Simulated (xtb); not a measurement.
# GFN2-xTB (ALPB cs2) run of C3H4FNS (SMILES CN=C=C(F)S), part 2 of 2

xtb 6.7.1 later snapshot.

## (3) C3H3FNS+: an optimisation with harmonic vibrations at GFN2-xTB (ALPB cs2)

File .CHRG:

```
1
```

File .UHF:

```
0
```

File start.xyz:

```xyz
9

C     -0.10665000    -1.63029000     1.23805000
N     -0.57832000    -0.79005000     0.18893000
C     -0.01308000     0.06373000    -0.45375000
C      0.32997000     1.08398000    -1.19442000
F      0.88112000     0.94636000    -2.42823000
S      0.24876000     2.72602000    -0.53242000
H     -0.24427000    -2.66368000     0.91807000
H      0.93864000    -1.46046000     1.50818000
H     -0.70973000     3.18267000    -1.34884000
```

The run is started by

```
$ xtb start.xyz --ohess --alpb cs2 --gfn2 > start.out 2> xtb.err
```

Log:

```text
* xtb version 6.7.1
   ID    Z sym.   atoms
    1    6 C      1, 3, 4
    2    7 N      2
    3    9 F      5
    4   16 S      6
    5    1 H      7-9

           -------------------------------------------------
          |                Calculation Setup                |
           -------------------------------------------------

          program call               : xtb start.xyz --ohess --alpb cs2 --gfn2
          coordinate file            : start.xyz
          omp threads                :                     1

           -------------------------------------------------
          |                 G F N 2 - x T B                 |
           -------------------------------------------------

      * Hamiltonian:
        H0-scaling (s, p, d)           1.850000    2.230000    2.230000
        zeta-weighting                 0.500000
      * Dispersion:
        s8                             2.700000
        a1                             0.520000
        a2                             5.000000
        s9                             5.000000
      * Repulsion:
        kExp                           1.500000    1.000000
        rExp                           1.000000
      * Coulomb:
        alpha                          2.000000
        third order                    shell-resolved
        anisotropic                    true
        a3                             3.000000
        a5                             4.000000
        cn-shift                       1.200000
        cn-exp                         4.000000
        max-rad                        5.000000

      * Solvation model:               ALPB
        Solvent                        cs2
        Parameter file                 internal GFN2-xTB/ALPB
        Dielectric constant                2.6400E+00
        Reference state                gsolv [1 M gas/solution]
        Free energy shift                  4.9805E-03 Eh       3.1253E+00 kcal/mol
        Temperature                        2.9815E+02 K
        Density                            1.2600E+00 kg/L
        Solvent mass                       7.6140E+01 g/mol
        Interaction kernel             P16
        Born radius scaling (c1)           1.3548E+00
        Born radii integrator          GBOBC
        Born offset                        0.0000E+00 a0       0.0000E+00 AA
        H-bond correction              false
        Ion screening                  false
        Surface tension                    1.0000E-05 Eh       1.5569E+01 dyn/cm
        Grid points                               230 per atom

          ...................................................
          :                      SETUP                      :
          :.................................................:
          :  # basis functions                  33          :
          :  # atomic orbitals                  32          :
          :  # shells                           16          :
          :  # electrons                        32          :
          :  max. iterations                   250          :
          :  Hamiltonian                  GFN2-xTB          :
          :  restarted?                      false          :
          :  GBSA solvation                   true          :
          :  PC potential                    false          :
          :  electronic temp.          300.0000000     K    :
          :  accuracy                    1.0000000          :
          :  -> integral cutoff          0.2500000E+02      :
          :  -> integral neglect         0.1000000E-07      :
          :  -> SCF convergence          0.1000000E-05 Eh   :
          :  -> wf. convergence          0.1000000E-03 e    :
          :  Broyden damping             0.4000000          :
          :  net charge                          1          :
          :  unpaired electrons                  0          :
          ...................................................

 iter      E             dE          RMSdq      gap      omega  full diag
   1    -18.2781985 -0.182782E+02  0.691E+00    0.42       0.0  T
   2    -18.1811827  0.970158E-01  0.765E+00    1.43       1.0  T
   3    -18.2435210 -0.623383E-01  0.765E+00    0.26       1.0  T
[... 25 lines of this table left out ...]
  29    -18.4647372 -0.376712E-08  0.659E-05    0.06     505.7  T

   *** convergence criteria satisfied after 29 iterations ***

         #    Occupation            Energy/Eh            Energy/eV
      -------------------------------------------------------------
         1        2.0000           -0.9285853             -25.2681
       ...           ...                  ...                  ...
        10        2.0000           -0.6395335             -17.4026
        11        2.0000           -0.6234641             -16.9653
        12        2.0000           -0.5948025             -16.1854
[... 8 lines of this table left out ...]
        21                         -0.2295633              -6.2467
       ...                                ...                  ...
        32                          0.9546142              25.9764
      -------------------------------------------------------------
                  HL-Gap            0.0023877 Eh            0.0650 eV
             Fermi-level           -0.4940081 Eh          -13.4426 eV

[... 12 lines left out ...]
         :: total energy             -18.267328881291 Eh    ::
[... 38 lines left out ...]
          :   energy convergence         0.5000000E-05 Eh   :
          :   grad. convergence          0.1000000E-02 Eh/α :
[... 26 lines left out ...]
 * total energy  :   -18.2673289 Eh     change       -0.8494538E-11 Eh
[... 16 lines left out ...]
 * total energy  :   -18.2966335 Eh     change       -0.2930458E-01 Eh
[... 16 lines left out ...]
 * total energy  :   -18.3141211 Eh     change       -0.1748767E-01 Eh
[... 16 lines left out ...]
 * total energy  :   -18.3255191 Eh     change       -0.1139800E-01 Eh
[... 16 lines left out ...]
 * total energy  :   -18.3372169 Eh     change       -0.1169779E-01 Eh
[... 16 lines left out ...]
 * total energy  :   -18.3497662 Eh     change       -0.1254929E-01 Eh
[... 16 lines left out ...]
 * total energy  :   -18.3579684 Eh     change       -0.8202165E-02 Eh
[... 16 lines left out ...]
 * total energy  :   -18.3645348 Eh     change       -0.6566476E-02 Eh
[... 16 lines left out ...]
 * total energy  :   -18.3656290 Eh     change       -0.1094203E-02 Eh
[... 16 lines left out ...]
 * total energy  :   -18.3704215 Eh     change       -0.4792455E-02 Eh
[... 16 lines left out ...]
 * total energy  :   -18.3713004 Eh     change       -0.8788959E-03 Eh
[... 16 lines left out ...]
 * total energy  :   -18.3726715 Eh     change       -0.1371132E-02 Eh
[... 16 lines left out ...]
 * total energy  :   -18.3733363 Eh     change       -0.6647906E-03 Eh
[... 16 lines left out ...]
 * total energy  :   -18.3732795 Eh     change        0.5681300E-04 Eh
[... 16 lines left out ...]
 * total energy  :   -18.3742703 Eh     change       -0.9907458E-03 Eh
[... 16 lines left out ...]
 * total energy  :   -18.3746006 Eh     change       -0.3303603E-03 Eh
[... 16 lines left out ...]
 * total energy  :   -18.3749124 Eh     change       -0.3117359E-03 Eh
[... 16 lines left out ...]
 * total energy  :   -18.3750854 Eh     change       -0.1730334E-03 Eh
[... 18 lines left out ...]
 * total energy  :   -18.3751637 Eh     change       -0.7827714E-04 Eh
[... 18 lines left out ...]
 * total energy  :   -18.3752413 Eh     change       -0.7763756E-04 Eh
[... 29 lines left out ...]
 * total energy  :   -18.3753103 Eh     change       -0.6900333E-04 Eh
[... 16 lines left out ...]
 * total energy  :   -18.3749591 Eh     change        0.3511696E-03 Eh
[... 16 lines left out ...]
 * total energy  :   -18.3754156 Eh     change       -0.4564569E-03 Eh
[... 17 lines left out ...]
 * total energy  :   -18.3753944 Eh     change        0.2119472E-04 Eh
[... 18 lines left out ...]
 * total energy  :   -18.3754584 Eh     change       -0.6397688E-04 Eh
[... 18 lines left out ...]
 * total energy  :   -18.3754697 Eh     change       -0.1137201E-04 Eh
[... 17 lines left out ...]
 * total energy  :   -18.3754749 Eh     change       -0.5133644E-05 Eh
[... 17 lines left out ...]
 * total energy  :   -18.3754758 Eh     change       -0.9190499E-06 Eh
[... 4 lines left out ...]
   *** GEOMETRY OPTIMIZATION CONVERGED AFTER 28 ITERATIONS ***
[... 2 lines left out ...]
 total energy gain   :        -0.1081469 Eh      -67.8632 kcal/mol
[... 15 lines left out ...]
 final structure:
[... 32 lines left out ...]
          |                Final Singlepoint                |
[... 18 lines left out ...]
          :  -> SCF convergence          0.1000000E-05 Eh   :
          :  -> wf. convergence          0.1000000E-03 e    :
[... 10 lines left out ...]
   *** convergence criteria satisfied after 3 iterations ***
[... 28 lines left out ...]
         :: total energy             -18.375475796818 Eh    ::
[... 29 lines left out ...]
writing file <hessian>, containing the non-mass-weighted Hessian matrix in atomic units (Eₕ/Bohr²).
[... 61 lines left out ...]
molecular dipole:
[... 20 lines left out ...]
 * 8 selected distances

     #   Z          #   Z                                           value/Å
     1   6          2   7                                         1.2459452
     2   7          3   6                                         1.1922823
     3   6          4   6                                         1.3324503
     4   6          5   9                                         1.3230190
     4   6          6  16                                         1.7266590 (max)
     1   6          7   1                                         1.0812437 (min)
     1   6          8   1                                         1.0812863
     6  16          9   1                                         1.3380965

 * 6 distinct bonds (by element types)

   Z      Z             #   av. dist./Å        max./Å        min./Å
   1 H    6 C           2     1.0812650     1.0812863     1.0812437
   6 C    6 C           1     1.3324503     1.3324503     1.3324503
   6 C    7 N           2     1.2191137     1.2459452     1.1922823
   6 C    9 F           1     1.3230190     1.3230190     1.3230190
   1 H   16 S           1     1.3380965     1.3380965     1.3380965
   6 C   16 S           1     1.7266590     1.7266590     1.7266590

           -------------------------------------------------
          |               Frequency Printout                |
           -------------------------------------------------
 projected vibrational frequencies (cm⁻¹)
eigval :       -0.00    -0.00    -0.00     0.00     0.00     0.00
eigval :       88.37   141.37   257.84   298.15   312.87   367.67
eigval :      424.61   465.40   483.24   606.64   821.13   862.68
eigval :      974.58  1041.45  1194.90  1299.51  1670.26  2270.68
eigval :     2390.18  3046.22  3068.90
 reduced masses (amu)
    1:     12.20    2:      6.61    3:     11.16    4:     10.98    5:     10.04    6:      8.10
    7:      6.46    8:      5.28    9:      3.82   10:      1.07   11:      9.63   12:     10.84
   13:      3.42   14:      1.33   15:     14.51   16:      8.40   17:      1.25   18:      1.15
   19:      1.41   20:      6.63   21:      3.56   22:      1.36   23:     10.22   24:     12.44
   25:      1.04   26:      1.05   27:      1.11
 IR intensities (km·mol⁻¹)
    1:      6.74    2:      5.52    3:      2.66    4:      7.58    5:      7.04    6:      3.61
    7:      2.28    8:      5.26    9:      4.93   10:     53.69   11:     18.14   12:      1.12
   13:      1.39   14:     16.42   15:      0.95   16:     21.26   17:     75.10   18:     72.35
   19:     12.66   20:    182.44   21:    112.13   22:    196.94   23:     23.80   24:    780.21
   25:     19.75   26:    300.32   27:     48.08
 Raman intensities (Ä⁴*amu⁻¹)
    1:      0.00    2:      0.00    3:      0.00    4:      0.00    5:      0.00    6:      0.00
    7:      0.00    8:      0.00    9:      0.00   10:      0.00   11:      0.00   12:      0.00
   13:      0.00   14:      0.00   15:      0.00   16:      0.00   17:      0.00   18:      0.00
   19:      0.00   20:      0.00   21:      0.00   22:      0.00   23:      0.00   24:      0.00
   25:      0.00   26:      0.00   27:      0.00
 output can be read by thermo (or use thermo option).
 writing <g98.out> molden fake output.
 recommended (thermochemical) frequency scaling factor: 1.0
           -------------------------------------------------
          |             Thermodynamic Functions             |
           -------------------------------------------------

cs  symmetry found (for desy threshold:  0.10E+00) used in thermo

          ...................................................
          :                      SETUP                      :
          :.................................................:
          :  # frequencies                          21      :
          :  # imaginary freq.                       0      :
          :  linear?                             false      :
          :  only rotor calc.                    false      :
          :  symmetry                               cs      :
          :  rotational number                       1      :
          :  scaling factor                  1.0000000      :
          :  rotor cutoff                   50.0000000 cm⁻¹ :
          :  imag. cutoff                  -20.0000000 cm⁻¹ :
          :.................................................:

    mode    ω/cm⁻¹     T·S(HO)/kcal·mol⁻¹    T·S(FR)/kcal·mol⁻¹   T·S(vib)
   ------------------------------------------------------------------------
       1     88.37    -1.10193 ( 90.70%)    -0.88764 (  9.30%)    -1.08201
       2    141.37    -0.83041 ( 98.46%)    -0.74852 (  1.54%)    -0.82915
       3    257.84    -0.49980 ( 99.86%)    -0.57055 (  0.14%)    -0.49990
       4    298.15    -0.42555 ( 99.92%)    -0.52753 (  0.08%)    -0.42563
   ------------------------------------------------------------------------

   temp. (K)  partition function   enthalpy   heat capacity  entropy
                                   cal/mol     cal/K/mol   cal/K/mol   J/K/mol
 298.15  VIB   26.3                 2653.164     17.740     15.330
         ROT  0.254E+06              888.727      2.981     27.710
         INT  0.669E+07             3541.891     20.721     43.040
         TR   0.325E+26             1481.212      4.968     39.839
         TOT                        5023.1036    25.6888    82.8788   346.7648

       T/K    H(0)-H(T)+PV         H(T)/Eh          T*S/Eh         G(T)/Eh
   ------------------------------------------------------------------------
    298.15    0.800483E-02    0.583219E-01    0.393784E-01    0.189436E-01
   ------------------------------------------------------------------------

         :::::::::::::::::::::::::::::::::::::::::::::::::::::
         ::                  THERMODYNAMIC                  ::
         :::::::::::::::::::::::::::::::::::::::::::::::::::::
         :: total free energy         -18.356532235435 Eh   ::
         ::.................................................::
         :: total energy              -18.375475796681 Eh   ::
         :: zero point energy           0.050317113296 Eh   ::
         :: G(RRHO) w/o ZPVE           -0.031373552049 Eh   ::
         :: G(RRHO) contrib.            0.018943561246 Eh   ::
         :::::::::::::::::::::::::::::::::::::::::::::::::::::

optimized geometry written to: xtbopt.xyz

           -------------------------------------------------
          | TOTAL ENERGY              -18.375475796681 Eh   |
          | TOTAL ENTHALPY            -18.317153858235 Eh   |
          | TOTAL FREE ENERGY         -18.356532235435 Eh   |
          | GRADIENT NORM               0.000501131410 Eh/α |
          | HOMO-LUMO GAP               2.243219141699 eV   |
           -------------------------------------------------

------------------------------------------------------------------------
------------------------------------------------------------------------
 total:
 * wall-time:     0 d,  0 h,  0 min,  0.270 sec
 *  cpu-time:     0 d,  0 h,  0 min,  0.270 sec
 * ratio c/w:     1.000 speedup
 SCF:
 * wall-time:     0 d,  0 h,  0 min,  0.007 sec
 *  cpu-time:     0 d,  0 h,  0 min,  0.007 sec
 * ratio c/w:     0.998 speedup
 ANC optimizer:
 * wall-time:     0 d,  0 h,  0 min,  0.098 sec
 *  cpu-time:     0 d,  0 h,  0 min,  0.098 sec
 * ratio c/w:     1.000 speedup
 analytical hessian:
 * wall-time:     0 d,  0 h,  0 min,  0.159 sec
 *  cpu-time:     0 d,  0 h,  0 min,  0.159 sec
 * ratio c/w:     1.000 speedup
```

Standard error:

```text
normal termination of xtb
```

It also wrote vibspectrum:

```text
$vibrational spectrum
#  mode     symmetry     wave number   IR intensity    selection rules
#                         cm**(-1)      (km*mol⁻¹)        IR
     1                      -0.00         0.00000          -
     2                      -0.00         0.00000          -
     3                      -0.00         0.00000          -
     4                       0.00         0.00000          -
     5                       0.00         0.00000          -
     6                       0.00         0.00000          -
     7        a             88.37         2.28453         YES
     8        a            141.37         5.25578         YES
     9        a            257.84         4.92812         YES
    10        a            298.15        53.69309         YES
    11        a            312.87        18.13723         YES
    12        a            367.67         1.12335         YES
    13        a            424.61         1.39055         YES
    14        a            465.40        16.41911         YES
    15        a            483.24         0.95328         YES
    16        a            606.64        21.26402         YES
    17        a            821.13        75.09730         YES
    18        a            862.68        72.34950         YES
    19        a            974.58        12.65905         YES
    20        a           1041.45       182.43888         YES
    21        a           1194.90       112.13305         YES
    22        a           1299.51       196.94382         YES
    23        a           1670.26        23.80400         YES
    24        a           2270.68       780.21313         YES
    25        a           2390.18        19.74899         YES
    26        a           3046.22       300.31779         YES
    27        a           3068.90        48.08146         YES
$end
```

It also wrote xtbopt.xyz:

```text
9
 energy: -18.375475796818 gnorm: 0.000501182129 xtb: 6.7.1
C            0.12263221968955       -1.81673865175264        1.08435162432915
N            0.10550612688765       -0.82349751935605        0.33231579311340
C            0.09130733968247        0.11973370929305       -0.39682752186218
C            0.06302187372555        1.20598682961586       -1.16798092318161
F            0.07930677668802        1.06534204273035       -2.48340202546570
S            0.01378841539618        2.81557231880728       -0.54495483996550
H            0.14919637079585       -2.81424894969843        0.66799207564377
H            0.11036867413828       -1.68416895204313        2.15741016255812
H            0.01131249264343        3.39029159114602       -1.75333949589928
```

Wall time 0.28 s (1 thread of Arm Neoverse V2, shared host).

## (4) The H− atom: a single-point energy at GFN2-xTB (ALPB cs2)

File mol.xyz:

```xyz
1
H
H     -0.74644000    -1.45827000     2.10442000
```

Run the same way, it converges to -0.72605 Eh (log not shown).

## (5) Results

The summary covers parts 1 to 2.

Level: GFN2-xTB (ALPB cs2).

```
                                                                        quantity          value
                                        run 1, GFN2-xTB: total energy at the end   -19.30152 Eh
                                                  run 1, GFN2-xTB: dipole moment         3.50 D
                                                    run 1, GFN2-xTB: HOMO energy      -10.32 eV
                                                    run 1, GFN2-xTB: LUMO energy       -7.36 eV
                                                  run 1, GFN2-xTB: HOMO–LUMO gap        2.96 eV
                                              run 1, GFN2-xTB: dispersion energy  -14.72 kJ/mol
                                     run 1, GFN2-xTB: solvent term in the energy   -28.7 kJ/mol
                                 run 1, GFN2-xTB: mean polarisability (D4 model)     63.9 bohr³
                                     run 1, GFN2-xTB: lowest harmonic wavenumber        85 cm⁻¹
                                    run 1, GFN2-xTB: highest harmonic wavenumber      3007 cm⁻¹
                                              run 1, GFN2-xTB: zero-point energy   161.5 kJ/mol
                                               C3H3FNS+: total energy at the end   -18.37548 Eh
                                                           C3H3FNS+: HOMO energy      -13.26 eV
                                                           C3H3FNS+: LUMO energy      -11.02 eV
                                                         C3H3FNS+: HOMO–LUMO gap        2.24 eV
                                                     C3H3FNS+: dispersion energy  -12.24 kJ/mol
                                            C3H3FNS+: solvent term in the energy  -162.5 kJ/mol
                                        C3H3FNS+: mean polarisability (D4 model)     60.3 bohr³
                                            C3H3FNS+: lowest harmonic wavenumber        88 cm⁻¹
                                           C3H3FNS+: highest harmonic wavenumber      3069 cm⁻¹
                                                     C3H3FNS+: zero-point energy   132.1 kJ/mol
                                                           H− atom: total energy    -0.72605 Eh
                                             H− atom: solvent term in the energy  -302.7 kJ/mol
                                         H− atom: mean polarisability (D4 model)    101.4 bohr³
dissociation energy into C3H3FNS+ and H− (relaxed fragments, no zero-point term)       5.442 eV
```

In words: The dissociation energy into C3H3FNS+ and H− (relaxed fragments, no zero-point term) is 5.44 eV (126 kcal/mol). All 24 modes (run 1, GFN2-xTB) are real, so the shape is a minimum at this level. All 21 modes (C3H3FNS+) are real, so the shape is a minimum at this level.
